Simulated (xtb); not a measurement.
# GFN0-xTB run of BGeH4ClO2 (SMILES O[B](O)[GeH2][Cl])

What is the vertical singlet–triplet gap of BGeH4ClO2 at GFN0-xTB? 

The calculation is run with xtb 6.7.1.

17 further runs of the same task are left out: 17 set aside as unsound or not needed.

**1. Starting point**

BGeH4ClO2 has 9 atoms, charge 0, and is taken as a singlet. SMILES: `O[B](O)[GeH2][Cl]`. Geometry: a GFN2-xTB relaxation, a rough one for these elements and not checked as a minimum. This is one conformer, not always the lowest.

Bond lengths: O1–B2 1.338 Å, B2–O3 1.343 Å, B2–Ge4 2.055 Å, Ge4–Cl5 2.144 Å, O1–H6 0.961 Å, O3–H7 0.959 Å, Ge4–H8 1.519 Å, Ge4–H9 1.519 Å. Some angles: O1–B2–O3 120.2°, O1–B2–Ge4 117.0°, O3–B2–Ge4 122.8°, B2–Ge4–Cl5 105.2°, B2–O1–H6 116.0°, B2–O3–H7 116.7°, B2–Ge4–H8 120.2°, B2–Ge4–H9 120.2°, Cl5–Ge4–H8 103.6°, Cl5–Ge4–H9 103.8°.

**2. Energy and gradient at GFN0-xTB**

coord reads:

```
$coord
      0.057655544062     -0.490629593737      3.677577113873  o
      0.444501379034      0.509564649505      1.387077872737  b
      1.717950019897      2.690648748026      1.143397688966  o
     -0.995810078633     -1.434339923113     -1.649787598582  ge
     -0.125175458495      0.849526379326     -4.881918470358  cl
      0.738240407846      0.443518721450      5.077883069482  h
      1.931942606250      3.326239232783     -0.540934103174  h
      0.053082406841     -4.015195583299     -2.343147010968  h
     -3.822405724064     -1.879351528202     -1.870148561975  h
$end
```

Command:

```console
$ xtb --gfn 0 -c 0 --grad -- coord | tee coord.out
```

The program printed:

```text
* xtb version 6.7.1
[...]
          :  # basis functions                  40          :
[...]
          :  # electrons                        30          :
[...]
 Zeroth order Hamiltonian       ...        0 min,  0.000 sec ( 13.085%)
[...]
         ::                     SUMMARY                     ::
         :::::::::::::::::::::::::::::::::::::::::::::::::::::
         :: total energy             -16.502149445804 Eh    ::
         :: gradient norm              0.017611377469 Eh/a0 ::
         :: HOMO-LUMO gap              4.885409889711 eV    ::
         ::.................................................::
         :: H0 energy                -16.433414279392 Eh    ::
         :: repulsion energy           0.099147826916 Eh    ::
         :: electrostat energy        -0.149306466709 Eh    ::
         :: -> Gsolv                   0.000000000000 Eh    ::
         ::    -> Gsasa                0.000000000000 Eh    ::
         ::    -> Gshift               0.000000000000 Eh    ::
         :: dispersion energy         -0.002254255055 Eh    ::
         :: short-range corr.         -0.016322271564 Eh    ::
         :: add. restraining           0.000000000000 Eh    ::
         :: total charge              -0.000000000000 e     ::
         :::::::::::::::::::::::::::::::::::::::::::::::::::::
[...]
        15        2.0000           -0.4062268             -11.0540 (HOMO)
        16                         -0.2266913              -6.1686 (LUMO)
[...]
     #   Z          covCN         q      C6AA      α(0)
     1   8 o        1.595    -0.491    22.563     6.423
     2   5 b        2.519     0.100    35.402     9.962
     3   8 o        1.594    -0.466    22.053     6.350
     4  32 ge       3.626     0.637   174.154    23.559
     5  17 cl       0.815    -0.298   106.544    15.778
     6   1 h        0.805     0.350     0.589     1.205
     7   1 h        0.806     0.307     0.700     1.314
     8   1 h        0.933    -0.069     4.597     3.353
     9   1 h        0.933    -0.069     4.579     3.346
[...]
     #   Z sym  total        # sym  WBO       # sym  WBO       # sym  WBO
 ---------------------------------------------------------------------------
     1   8 o    2.215 --     2 b    1.141     6 h    0.973
     2   5 b    3.169 --     1 o    1.141     3 o    1.132     4 ge   0.775
     3   8 o    2.209 --     2 b    1.132     7 h    0.964
     4  32 ge   3.786 --     5 cl   1.154     9 h    0.887     8 h    0.887
                             2 b    0.775
     5  17 cl   1.259 --     4 ge   1.154
     6   1 h    0.988 --     1 o    0.973
     7   1 h    0.991 --     3 o    0.964
     8   1 h    0.971 --     4 ge   0.887
     9   1 h    0.971 --     4 ge   0.887
 ---------------------------------------------------------------------------
[...]
          | TOTAL ENERGY              -16.502149445804 Eh   |
          | GRADIENT NORM               0.017611377469 Eh/α |
          | HOMO-LUMO GAP               4.885409889711 eV   |
           -------------------------------------------------
[...]
```

Standard error:

```text
normal termination of xtb
```

Wall time 0.047 s (1 thread of Intel Xeon Platinum 8259CL at 2.50GHz (Skylake/Cascade Lake), shared host).

**3. The triplet, same level**

detailed.inp reads:

```
$chrg 0
$spin 2
$end
```

struc.xyz reads:

```xyz
9
start
O      0.030510    -0.259630     1.946090
B      0.235220     0.269650     0.734010
O      0.909100     1.423830     0.605060
Ge    -0.526960    -0.759020    -0.873030
Cl    -0.066240     0.449550    -2.583400
H      0.390660     0.234700     2.687100
H      1.022340     1.760170    -0.286250
H      0.028090    -2.124750    -1.239940
H     -2.022730    -0.994510    -0.989640
```

Command:

```console
$ xtb struc.xyz --gfn 0 --json --grad --input detailed.inp | tee xtb.out
```

The program printed:

```text
* xtb version 6.7.1
[...]
          :  # basis functions                  40          :
[...]
          :  # electrons                        30          :
[...]
 Zeroth order Hamiltonian       ...        0 min,  0.000 sec ( 12.175%)
[...]
         ::                     SUMMARY                     ::
         :::::::::::::::::::::::::::::::::::::::::::::::::::::
         :: total energy             -16.322613950841 Eh    ::
         :: gradient norm              0.072017408263 Eh/a0 ::
         :: HOMO-LUMO gap              1.052058010198 eV    ::
         ::.................................................::
         :: H0 energy                -16.253878784432 Eh    ::
         :: repulsion energy           0.099147826919 Eh    ::
         :: electrostat energy        -0.149306466710 Eh    ::
         :: -> Gsolv                   0.000000000000 Eh    ::
         ::    -> Gsasa                0.000000000000 Eh    ::
         ::    -> Gshift               0.000000000000 Eh    ::
         :: dispersion energy         -0.002254255055 Eh    ::
         :: short-range corr.         -0.016322271563 Eh    ::
         :: add. restraining           0.000000000000 Eh    ::
         :: total charge              -0.000000000000 e     ::
         :::::::::::::::::::::::::::::::::::::::::::::::::::::
[...]
        16        1.0000           -0.2266913              -6.1686 (HOMO)
        17                         -0.1880289              -5.1165 (LUMO)
[...]
     #   Z          covCN         q      C6AA      α(0)
     1   8 O        1.595    -0.491    22.563     6.423
     2   5 B        2.519     0.100    35.402     9.962
     3   8 O        1.594    -0.466    22.053     6.350
     4  32 Ge       3.626     0.637   174.154    23.559
     5  17 Cl       0.815    -0.298   106.544    15.778
     6   1 H        0.805     0.350     0.589     1.205
     7   1 H        0.806     0.307     0.700     1.314
     8   1 H        0.933    -0.069     4.597     3.353
     9   1 H        0.933    -0.069     4.579     3.346
[...]
     #   Z sym  total        # sym  WBO       # sym  WBO       # sym  WBO
 ---------------------------------------------------------------------------
     1   8 O    2.123 --     2 B    1.042     6 H    0.956
     2   5 B    3.112 --     3 O    1.084     1 O    1.042     4 Ge   0.864
     3   8 O    2.277 --     2 B    1.084     7 H    0.959     4 Ge   0.106
     4  32 Ge   3.964 --     5 Cl   1.215     2 B    0.864     9 H    0.856
                             8 H    0.854     3 O    0.106
     5  17 Cl   1.409 --     4 Ge   1.215
     6   1 H    0.982 --     1 O    0.956
     7   1 H    0.988 --     3 O    0.959
     8   1 H    0.972 --     4 Ge   0.854
     9   1 H    0.973 --     4 Ge   0.856
 ---------------------------------------------------------------------------
[...]
          | TOTAL ENERGY              -16.322613950841 Eh   |
          | GRADIENT NORM               0.072017408263 Eh/α |
          | HOMO-LUMO GAP               1.052058010198 eV   |
           -------------------------------------------------
[...]
```

Standard error:

```text
normal termination of xtb
```

It took 0.047 s on 1 thread of Intel Xeon Platinum 8259CL at 2.50GHz (Skylake/Cascade Lake), shared host.

**4. Results**

At GFN0-xTB:

| quantity | value |
| --- | --- |
| singlet: total energy | -16.50215 Eh |
| singlet: dipole moment | 3.47 D |
| singlet: HOMO energy | -11.05 eV |
| singlet: LUMO energy | -6.17 eV |
| singlet: HOMO–LUMO gap | 4.89 eV |
| singlet: dispersion energy | -5.92 kJ/mol |
| singlet: largest force on an atom | 0.509 eV/Å |
| singlet: mean polarisability (D4 model) | 71.3 bohr³ |
| triplet: total energy | -16.32261 Eh |
| triplet: dipole moment | 1.98 D |
| triplet: HOMO energy (partly filled) | -6.17 eV |
| triplet: LUMO energy | -5.12 eV |
| triplet: dispersion energy | -5.92 kJ/mol |
| triplet: largest force on an atom | 2.489 eV/Å |
| triplet: mean polarisability (D4 model) | 71.3 bohr³ |
| vertical energy of the triplet above the singlet | 4.885 eV |

In words: The method runs without spin polarisation, so open shells lack the exchange term that lowers high spin: such gaps come out too high and can have the wrong sign. The largest force (singlet) is 0.51 eV/Å: the shape isn't a stationary point for this species at this level. At this shape the triplet lies 4.89 eV (113 kcal/mol) above the singlet.
